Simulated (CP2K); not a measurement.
**BBrCl2 (SMILES ClB(Cl)Br): AM1**

What is the vertical singlet–triplet gap of BBrCl2 at AM1? 

The results are computed with CP2K 2026.2.

11 further runs of the same task are left out: 7 that didn't finish, 4 set aside as unsound or not needed.

## Step 1: The molecule

BBrCl2: 4 atoms, total charge 0, spin state singlet. SMILES: `ClB(Cl)Br`. Geometry: relaxed at PBE0-D4/def2-TZVP.

Bond lengths: Cl1–B2 1.735 Å, B2–Cl3 1.735 Å, B2–Br4 1.901 Å. Angles: Cl1–B2–Cl3 120.1°, Cl1–B2–Br4 119.9°, Cl3–B2–Br4 119.9°.

## Step 2: A single-point energy at AM1

gas.inp

```
&GLOBAL
  PROJECT gas
  RUN_TYPE ENERGY
  PRINT_LEVEL MEDIUM
&END GLOBAL

&FORCE_EVAL
  METHOD QUICKSTEP
  &DFT
    ! Quickstep
    &QS
      METHOD AM1
      EPS_DEFAULT 1.0E-10
      &SE
        &COULOMB
          CUTOFF [angstrom] 50
          RC_RANGE [angstrom] 0
        &END COULOMB
        &EXCHANGE
          CUTOFF [angstrom] 50
          RC_RANGE [angstrom] 0
        &END EXCHANGE
      &END SE
    &END QS
    ! no periodic images
    &POISSON
      PERIODIC NONE
      POISSON_SOLVER ANALYTIC
    &END POISSON
    &SCF
      SCF_GUESS ATOMIC
      EPS_SCF 1.0E-06
      MAX_SCF 30
      &OT
        MINIMIZER CG
        PRECONDITIONER FULL_ALL
      &END OT
      &OUTER_SCF
        EPS_SCF 1.0E-06
        MAX_SCF 5
      &END OUTER_SCF
    &END SCF
    &PRINT
      &MOMENTS
        PERIODIC F
        REFERENCE COM
        MAX_MOMENT 1
      &END MOMENTS
      &MO_CUBES
        NLUMO 5
        NHOMO -1
        WRITE_CUBE F
      &END MO_CUBES
      &HIRSHFELD OFF
      &END HIRSHFELD
    &END PRINT
  &END DFT
  &SUBSYS
    &CELL
      ABC 9.6 10.7 10.7
      PERIODIC NONE
    &END CELL
    &COORD
      UNIT bohr
      Cl     1.1000096     1.2585576     2.8549982
      B      0.0702978    -0.0719986     0.0417629
      Cl     0.8396053    -3.1732281    -0.6908839
      Br    -1.9050329     1.8729076    -2.2442387
    &END COORD
    &TOPOLOGY
      &CENTER_COORDINATES
      &END CENTER_COORDINATES
    &END TOPOLOGY
  &END SUBSYS
&END FORCE_EVAL
```

Started as:

```sh
$ OMP_NUM_THREADS=1 cp2k.psmp -i gas.inp > gas.out 2>&1
```

The log of the run, shortened:

```text
CP2K| version string:                                       CP2K version 2026.2
[...]
 GLOBAL| Method name                                                        CP2K
[...]
 GLOBAL| Run type                                                         ENERGY
[...]
                             - Atoms:                                          4
[...]
                             - Spherical basis functions:                     16
[...]
 Number of electrons:                                                         24
[...]
     1 OT CG       0.15E+00    0.0     0.33014983       -40.8823883387 -4.09E+01
[...]
    29 OT CG       0.13E+00    0.0     0.00000074       -43.1230269134 -2.06E-11
  *** SCF run converged in    29 steps ***
  Core-core repulsion energy [eV]:                           1090.42834539042610
  Core Hamiltonian energy [eV]:                             -1918.48871665952652
  Two-electron integral energy [eV]:                         -690.75373425510600
  Electronic energy [eV]:                                   -2263.86558378707923
  Total energy [eV]:                                        -1173.43723839665313
  Atomic reference energy [eV]:                              1169.98665109914373
  Heat of formation [kcal/mol]:                               -79.57243972686689
[...]
 SE_DIPOLE| Moment [Debye]         -0.03228284       0.03156111      -0.03813011
 SE_DIPOLE| Derivative [a.u.]       0.00000000       0.00000000       0.00000000
 *** WARNING in qs_scf_post_se.F:140 :: Printing of MO cube files not ***
 *** implemented for Semi-Empirical method.                           ***
 ENERGY| Total FORCE_EVAL ( QS ) energy [hartree]            -43.123026913382276
[...]
```

Wall time 0.63 s (1 thread of Arm Neoverse V1, shared host).

## Step 3: The triplet

calc.inp

```
&GLOBAL
 PROJECT_NAME calc
 RUN_TYPE ENERGY
 PRINT_LEVEL MEDIUM
&END GLOBAL

&FORCE_EVAL
 METHOD QUICKSTEP
 &DFT
  MULTIPLICITY 3
  UKS T
  &QS
   METHOD AM1
   EPS_DEFAULT 1.0E-10
   &SE
    &COULOMB
     CUTOFF [angstrom] 50
     RC_RANGE [angstrom] 0
    &END COULOMB
    &EXCHANGE
     CUTOFF [angstrom] 50
     RC_RANGE [angstrom] 0
    &END EXCHANGE
   &END SE
  &END QS
  &POISSON
   PERIODIC NONE
   POISSON_SOLVER ANALYTIC
  &END POISSON
  &SCF
   SCF_GUESS ATOMIC
   EPS_SCF 1.0E-06
   MAX_SCF 30
   &OT
    MINIMIZER CG
    PRECONDITIONER FULL_ALL
   &END OT
   &OUTER_SCF
    EPS_SCF 1.0E-06
    MAX_SCF 5
   &END OUTER_SCF
  &END SCF
  &PRINT
   &MOMENTS
    PERIODIC F
    REFERENCE COM
    MAX_MOMENT 1
   &END MOMENTS
   &MO_CUBES
    NLUMO 5
    NHOMO -1
    WRITE_CUBE F
   &END MO_CUBES
   &HIRSHFELD OFF
   &END HIRSHFELD
  &END PRINT
 &END DFT
 &SUBSYS
  &CELL
   ABC 9.6 10.7 10.7
   PERIODIC NONE
  &END CELL
  &COORD
   UNIT bohr
   Cl     1.1000096     1.2585576     2.8549982
   B      0.0702978    -0.0719986     0.0417629
   Cl     0.8396053    -3.1732281    -0.6908839
   Br    -1.9050329     1.8729076    -2.2442387
  &END COORD
  &TOPOLOGY
   &CENTER_COORDINATES
   &END CENTER_COORDINATES
  &END TOPOLOGY
 &END SUBSYS
&END FORCE_EVAL
```

Started as:

```sh
$ OMP_NUM_THREADS=1 cp2k.psmp -i calc.inp -o calc.out
```

The log of the run, shortened:

```text
CP2K| version string:                                       CP2K version 2026.2
[...]
 GLOBAL| Method name                                                        CP2K
[...]
 GLOBAL| Run type                                                         ENERGY
[...]
                             - Atoms:                                          4
[...]
                             - Spherical basis functions:                     16
[...]
 Number of electrons:                                                         13
[...]
     1 OT CG       0.15E+00    0.0     0.16878556       -40.7633147096 -4.08E+01
[...]
    11 OT CG       0.11E+01    0.0     0.00000045       -43.0267691946 -2.83E-10
  *** SCF run converged in    11 steps ***
  Core-core repulsion energy [eV]:                           1090.42834539042610
  Core Hamiltonian energy [eV]:                             -1906.79233746552700
  Two-electron integral energy [eV]:                         -708.90788117054171
  Electronic energy [eV]:                                   -2261.24627805079808
  Total energy [eV]:                                        -1170.81793266037175
  Atomic reference energy [eV]:                              1169.98665109914373
  Heat of formation [kcal/mol]:                               -19.16980972329208
[...]
 SE_DIPOLE| Moment [Debye]          2.07042105      -2.03887967       2.39542816
 SE_DIPOLE| Derivative [a.u.]       0.00000000       0.00000000       0.00000000
 *** WARNING in qs_scf_post_se.F:140 :: Printing of MO cube files not ***
 *** implemented for Semi-Empirical method.                           ***
 ENERGY| Total FORCE_EVAL ( QS ) energy [hartree]            -43.026769194550738
[...]
```

Run time: 1.1 s. Hardware: 1 thread of Arm Neoverse V1, shared host.

## Step 4: Summary of results

At AM1:

| quantity | value |
| --- | --- |
| singlet: total energy | -43.12303 Eh |
| singlet: dipole moment | 0.06 D |
| singlet: heat of formation | -79.6 kcal/mol |
| triplet: total energy | -43.02677 Eh |
| triplet: dipole moment | 3.77 D |
| triplet: heat of formation | -19.2 kcal/mol |
| vertical energy of the triplet above the singlet | 2.619 eV |

In words: At this shape the triplet lies 2.62 eV (253 kJ/mol) above the singlet.
